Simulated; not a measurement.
**Zr2O: further runs on a relaxed guess**

This session takes a relaxed cell of Zr2O and sets out to see whether it has a gap, which orbitals make up the states near it and how charge is shared, tighten the relaxation, test it by its phonons and get its elastic tensor.

Method: DFT PBE, scalar-relativistic, plane waves, PAW.

2 further runs of the same task are left out: 2 that didn't finish.

### Step 1. The starting structure

It takes space group P4/mmm (No. 123, tetragonal). Conventional cell: a = 3.182 Å, b = 3.182 Å, c = 4.712 Å, α = 90.00°, β = 90.00°, γ = 90.00°. Around Zr (site symmetry 4/mmm) lie 2 O at 2.36 Å. Around Zr (site symmetry 4/mmm) lie 4 O at 2.25 Å. O (site symmetry 4/mmm) has 6 Zr at 2.25 to 2.36 Å as nearest neighbours.

Structure file:

```xyz
3
Lattice="3.1817 0.0000 0.0000 0.0000 3.1817 0.0000 0.0000 0.0000 4.7117" Properties=species:S:1:pos:R:3 pbc="T T T"
Zr    0.0000    0.0000    2.3559
Zr    1.5908    1.5908    0.0000
O     0.0000    0.0000    0.0000
```

The cell was relaxed beforehand at this level, from a generated guess; it is a trial structure. At a tolerance of 0.05 Å it has space group P4/mmm (No. 123); it has 15.90 Å³/atom, an uncorrected energy of -1.77 eV/atom over the elements.

### Step 2. Bands, states and charges

Contents of input.yaml:

```yaml
crystal:
  lattice:
    - [3.1816503183, 0.0, 0.0]
    - [0.0, 3.1816503183, 0.0]
    - [0.0, 0.0, 4.7117412812]
  atoms:
    - { symbol: Zr, position: [0.0, 0.0, 0.5] }
    - { symbol: Zr, position: [0.5, 0.5, 0.0] }
    - { symbol: O, position: [0.0, 0.0, 0.0] }
basis:
  ecutwfc: 420
kpoints:
  mp_grid: { grid: [14, 14, 10] }
  band_path:
    path:
      - [[0.0, 0.0, 0.0], [0.0, 0.5, 0.0], [0.5, 0.5, 0.0], [0.0, 0.0, 0.0], [0.0, 0.0, 0.5], [0.0, 0.5, 0.5], [0.5, 0.5, 0.5], [0.0, 0.0, 0.5]]
      - [[0.0, 0.5, 0.0], [0.0, 0.5, 0.5]]
      - [[0.5, 0.5, 0.0], [0.5, 0.5, 0.5]]
    npoints: 14
hamiltonian:
  xc: pbe
scf:
  occupations: { method: gaussian, width: 0.1 }
  n_extra_bands: 7
output:
  forces: true
  stress: true
  eigenvalues: true
  populations: true
  dos: { projected: true, de: 0.02, nscf_kmesh: { grid: [17, 17, 12] } }
  bader: true
  write_density: true
  write_potential: true
  elf: true
  volumetric_format: npy
```

Command:

```bash
> dft run input.yaml --threads 1 --pin off --max-ram 2560MiB --backend cpu --events-out ev --progress --plain --runs-dir out
```

Log:

```text
Warning: RAYON_NUM_THREADS=1 ignored (pool sized by the plan → 1); use --threads N
scf.n_extra_bands = 7 over 15 filled bands (N_el = 30.0): the run solves 22 bands
Engine: dft, x86_64-unknown-linux-gnu
Pseudopotentials: kind: paw
Pseudopotential: Zr, paw, valence charge 12, recommended cutoff 420 eV (normal), Zr.paw
Pseudopotential: O, paw, valence charge 6, recommended cutoff 420 eV (normal), O.paw
Functional definition: PBE
  parameter kappa = 0.804
  parameter beta = 0.06672455060314922
  exchange = pbe_x(kappa = kappa, mu = beta*pi^2/3)
  correlation = pbe_c(beta = beta)
Crystal: 3 atoms, lattice volume = 47.696 Å³
Basis set: ecut = 420 eV, 935 PW (Γ), exchange–correlation on 48×48×64 points (8 copies of the dense FFT grid, shifted against one another)
Bands: 22, of which v1, the nominal top of the filled ones, is band 15 counted from 1 (14 counted from 0)
Symmetry: 16 space group operations
Space group: P4/mmm (ITA 123), of the structure as read, at distance tolerance 3.6e-5 Å
k-points: 216 of 1960
Non-local potential: Zr, projectors of the file, l = 0: 3, l = 1: 2, l = 2: 2, l = 3: 2
Non-local potential: O, projectors of the file, l = 0: 2, l = 1: 2, l = 2: 1
PAW form: soft (Blöchl's): semilocal exchange-correlation on the pseudo side does not see the compensation charge
PAW one-centre angular grid: Zr, 590 points (default); XC on 64 Gauss nodes
PAW one-centre angular grid: O, 110 points (default); XC on 64 Gauss nodes
Initial density: superposition of atomic densities (neutral atoms: chi_scale 0, normalization atom), corrected by the library's trained network
Initial wavefunctions: pseudopotential atomic-orbital guess
Functional: x = pbe(κ = 0.804, μ = 0.2195149727645171), c = pbe(β = 0.06672455060314922)
SCF iter   1: F=—  HF=-8937.957152 eV  |F-HF|=—  |Δ(HF+E_count)|=         —  Δρ=8.47e-3  dr2=4.29e-2  ethr=1.77e-3  ⟨swp⟩=5.0  Hψ=18372  notcnv=0
preconditioner: auto → Kerker (q_TF=auto, 2.525 Å⁻¹)  [metal: Δε(μ)=0.001 eV  Ē_g=7.059 eV  σ=0.100 eV  W_gap=0.01  n_scr=14 (ndim 8)  ℏωp=18.6 eV  f_vac=0.000  D(μ)=1.27/eV (n_scr^D=6)]
SCF iter   2: F=—  HF=-8937.949839 eV  |F-HF|=—  |Δ(HF+E_count)|=   7.31e-3  Δρ=4.28e-3  dr2=6.98e-3  ethr=1.43e-4  ⟨swp⟩=1.0  Hψ=6480  notcnv=0  defer=1
SCF iter   3: F=—  HF=-8937.948838 eV  |F-HF|=—  |Δ(HF+E_count)|=   1.00e-3  Δρ=1.58e-3  dr2=1.06e-3  ethr=2.33e-5  ⟨swp⟩=2.1  Hψ=7264  notcnv=0  defer=1
SCF iter   4: F=—  HF=-8937.948721 eV  |F-HF|=—  |Δ(HF+E_count)|=   1.17e-4  Δρ=6.94e-4  dr2=1.86e-4  ethr=3.52e-6  ⟨swp⟩=2.1  Hψ=5565  notcnv=0  defer=1
SCF iter   5: F=—  HF=-8937.948691 eV  |F-HF|=—  |Δ(HF+E_count)|=   2.99e-5  Δρ=1.84e-4  dr2=1.07e-5  ethr=6.19e-7  ⟨swp⟩=2.0  Hψ=5277  notcnv=0  defer=1
SCF iter   6: F=—  HF=-8937.948487 eV  |F-HF|=—  |Δ(HF+E_count)|=   2.04e-4  Δρ=2.73e-5  dr2=2.69e-7  ethr=3.55e-8  ⟨swp⟩=2.0  Hψ=6652  notcnv=0  defer=4
SCF iter   7: F=-8937.948487 eV  HF=-8937.948487 eV  |F-HF|=1.08e-8  |Δ(HF+E_count)|=   2.37e-8  Δρ=5.59e-6  dr2=2.02e-8  ethr=3.33e-10  ⟨swp⟩=10.6  Hψ=27901  notcnv=0
SCF 1 converged in 7 iterations: F = -8937.948487 eV  dr2 = 2.02e-8
NSCF: frozen V_eff on 129 k-points
NSCF: frozen V_eff on 315 k-points
SCF converged after 7 iterations
Free energy (F): -8937.948487 eV
Harris-Foulkes:  -8937.948487 eV  (|F-HF|=1.08e-8)
Internal energy: -8937.942099 eV  (E = F + TS)
E sigma→0 (E₀):  -8937.945293 eV
Entropy (-TS):   -0.006388 eV (-2.129 meV/atom)
Fermi energy:    15.645346 eV
--- Per-component energies (eV) ---
  E_band       = -141.927251
  E_kinetic    = 845.388150
  E_local      = -1495.046476  (includes V_loc(G=0)·N_el)
  E_nonlocal   = 207.309873
  E_hartree    = 487.584069
  E_xc         = -398.933457
  E_vxc        = -478.620648  (∫ρ·V_xc dr)
  E_paw        = -6065.951111  (= ΣΔE_a)
  E_vpaw       = -196.125858  (= ΣTr[D̂ρ^β])
  E_aug_tail   = 0.002505  (compensation charges beyond the density's cutoff)
  E_ewald      = -2518.295652
  E_smearing   = -0.006388  (= −TS)
  E_closure    = 0.000000  (closes the sum)
  Σ components = -8937.948487   (vs F -8937.948487, Δ=0.00e0)
--- Forces (eV/Å), atoms counted from 1 ---
  atom   1  Zr    -0.00000000     0.00000000     0.00000000
  atom   2  Zr     0.00000000     0.00000000     0.00000000
  atom   3  O     -0.00000000     0.00000000     0.00000000
  max |Σ_I F_I| component: 2.06e-29 eV/Å
--- Stress (GPa, compression-positive) ---
        0.002008       0.000000       0.000000
        0.000000       0.002008       0.000000
        0.000000       0.000000       0.011766
  P = ⅓ Tr σ = 0.0053 GPa (0.053 kbar)
--- Band table (eV; the first three rows and the last of 216) ---
  k-point 0: bands = ["-33.6385", "-33.1169", "-11.8900", "-11.6085", "-11.6085", "-11.0037", "-10.8118", "-10.8118", "-5.4048", "9.7122", "10.2471", "10.2471", "11.0490", "12.8050", "15.7866", "16.1759", "16.1759", "17.5584", "18.1221", "18.1672", "19.9639", "20.2684"]
  k-point 1: bands = ["-33.6373", "-33.1182", "-11.8748", "-11.6061", "-11.6061", "-11.0349", "-10.8145", "-10.8145", "-5.3665", "9.5345", "10.2336", "10.2336", "11.1820", "12.8469", "15.6915", "16.2633", "16.2633", "17.4923", "18.1048", "18.1868", "19.9575", "20.2360"]
  k-point 2: bands = ["-33.6341", "-33.1216", "-11.8294", "-11.5996", "-11.5996", "-11.1213", "-10.8217", "-10.8217", "-5.2661", "9.1382", "10.1996", "10.1996", "11.4980", "12.9684", "15.4370", "16.5140", "16.5140", "17.1257", "18.1058", "18.2412", "20.1381", "20.1429"]
  k-point 215: bands = ["-33.5032", "-33.0295", "-12.1372", "-12.1372", "-11.4079", "-11.3755", "-11.3185", "-11.3185", "-4.9642", "8.7860", "9.5039", "9.5039", "13.8484", "14.5590", "14.5590", "16.3554", "16.3554", "17.4977", "19.3195", "20.5822", "21.3587", "21.5970"]
--- Löwdin populations: 3 sites ---
  site symbol       q [e]
     0     Zr     11.7422
     1     Zr     11.5346
     2      O      6.5673
  spilling = 0.005195 (of n_electrons = 30.000000)
--- Bader charges: 3 sites ---
  site symbol  charge [e]  shift [e]
     0     Zr      0.4728     0.0004
     1     Zr      1.0360     0.0006
     2      O     -1.5088     0.0009
  estimated error of the sums over rays = 8.4e-4 e
```

It took 34 s on 1 thread of Intel Xeon Platinum 8488C (Sapphire Rapids), shared host; peak memory 0.56 GiB.

By site:

| atom | Löwdin electrons | Bader charge (e) | Bader volume (Å³) |
| --- | --- | --- | --- |
| Zr1 | 11.74 | +0.47 | 20.3 |
| Zr2 | 11.53 | +1.04 | 16.9 |
| O3 | 6.57 | -1.51 | 10.5 |

The Löwdin counts miss 0.16 of the 30 electrons, which the atomic orbitals do not span, so they are no charges.

From bands.tsv, the levels nearest the Fermi level at the path's corners, in eV from the Fermi level:

| point | band 12 | band 13 | band 14 | band 15 | band 16 | band 17 | band 18 | band 19 |
| --- | --- | --- | --- | --- | --- | --- | --- | --- |
| Γ | -5.40 | -4.60 | -2.84 | 0.14 | 0.53 | 0.53 | 1.91 | 2.48 |
| X | -6.38 | -1.31 | -1.16 | -1.02 | 1.17 | 2.06 | 2.53 | 2.56 |
| M | -5.57 | -2.94 | -2.77 | -2.77 | 3.22 | 4.11 | 4.44 | 4.54 |
| Γ | -5.40 | -4.60 | -2.84 | 0.14 | 0.53 | 0.53 | 1.91 | 2.48 |
| Z | -5.53 | -3.17 | -2.19 | -1.01 | -0.06 | 1.95 | 1.95 | 2.52 |
| R | -7.36 | -1.82 | -1.40 | 0.80 | 0.84 | 2.61 | 3.04 | 3.46 |
| A | -6.14 | -1.80 | -1.09 | -1.09 | 0.71 | 0.71 | 1.85 | 3.67 |
| Z | -5.53 | -3.17 | -2.19 | -1.01 | -0.06 | 1.95 | 1.95 | 2.52 |
| X | -6.38 | -1.31 | -1.16 | -1.02 | 1.17 | 2.06 | 2.53 | 2.56 |
| R | -7.36 | -1.82 | -1.40 | 0.80 | 0.84 | 2.61 | 3.04 | 3.46 |
| M | -5.57 | -2.94 | -2.77 | -2.77 | 3.22 | 4.11 | 4.44 | 4.54 |
| A | -6.14 | -1.80 | -1.09 | -1.09 | 0.71 | 0.71 | 1.85 | 3.67 |

Counts of states by energy window (eV from the Fermi level), total and by projection:

```csv
from,to,total,Zr 5s,Zr 4d,O 2p
-8,-7,2.19,0.14,0.46,1.54
-7,-6,3.13,0.06,0.48,2.48
-6,-5,0.54,0.00,0.05,0.48
-5,-4,0.05,0.03,0.01,0.00
-4,-3,0.27,0.14,0.10,0.01
-3,-2,1.15,0.27,0.82,0.02
-2,-1,2.24,0.17,1.92,0.09
-1,0,2.27,0.16,1.92,0.08
0,1,1.78,0.11,1.50,0.06
1,2,2.37,0.09,2.10,0.10
2,3,2.22,0.09,1.88,0.12
```

The solved bands begin to run out at 3.1 eV, so nothing above is shown.

A further 18 or so states lie below the table's range.

Density in a lattice plane of the grid's cell (edges 3.18 and 4.71 Å, at 0.000 of the third edge), which holds Zr and O.

Ten even steps from ' ' (0.15 e/Å³) to '@' (7.64 e/Å³):
```
%%##==..                  ..==##
==--::..                  ..::--
....                          ..
                                
                                
                                
::::..                      ..::
====--::                  ::--==
==++++--..              ..--++++
--==++--..              ..--++==
==++++--..              ..--++++
====--::                  ::--==
::::..                      ..::
                                
                                
                                
....                          ..
==--::..                  ..::--
%%##==..                  ..==##
@@%%++::                  ::++%%
```
Columns run along the first of these edges and rows up along the second, over one cell in 16 and 20 even steps from the bottom left corner. Atoms in the plane (fractional): Zr at (0.00, 0.50), O at (0.00, 0.00).

ELF in the same plane.

Ten even steps from '0' (0.00) to '9' (0.82):
```
5799852111258997
9999642111246999
9986422232224689
5443223444322344
0001124666421100
4332124676421233
8876323565323678
8999632454236999
3599842343248995
0279842232248972
3599842343248995
8999632454236999
8876323565323678
4332124676421233
0001124666421100
5443223444322344
9986422232224689
9999642111246999
5799852111258997
2589952111259985
```
Columns run along the first of these edges and rows up along the second, over one cell in 16 and 20 even steps from the bottom left corner. Atoms in the plane (fractional): Zr at (0.00, 0.50), O at (0.00, 0.00).

Both are smooth fields of the valence electrons: close to the nuclei they are not physical.

Maxima of ELF outside the ion cores: 0.82 in the shell around O, 0.6 Å from O; 0.60 between the atoms, 1.9 Å from Zr.

[end of part 1 of 4]
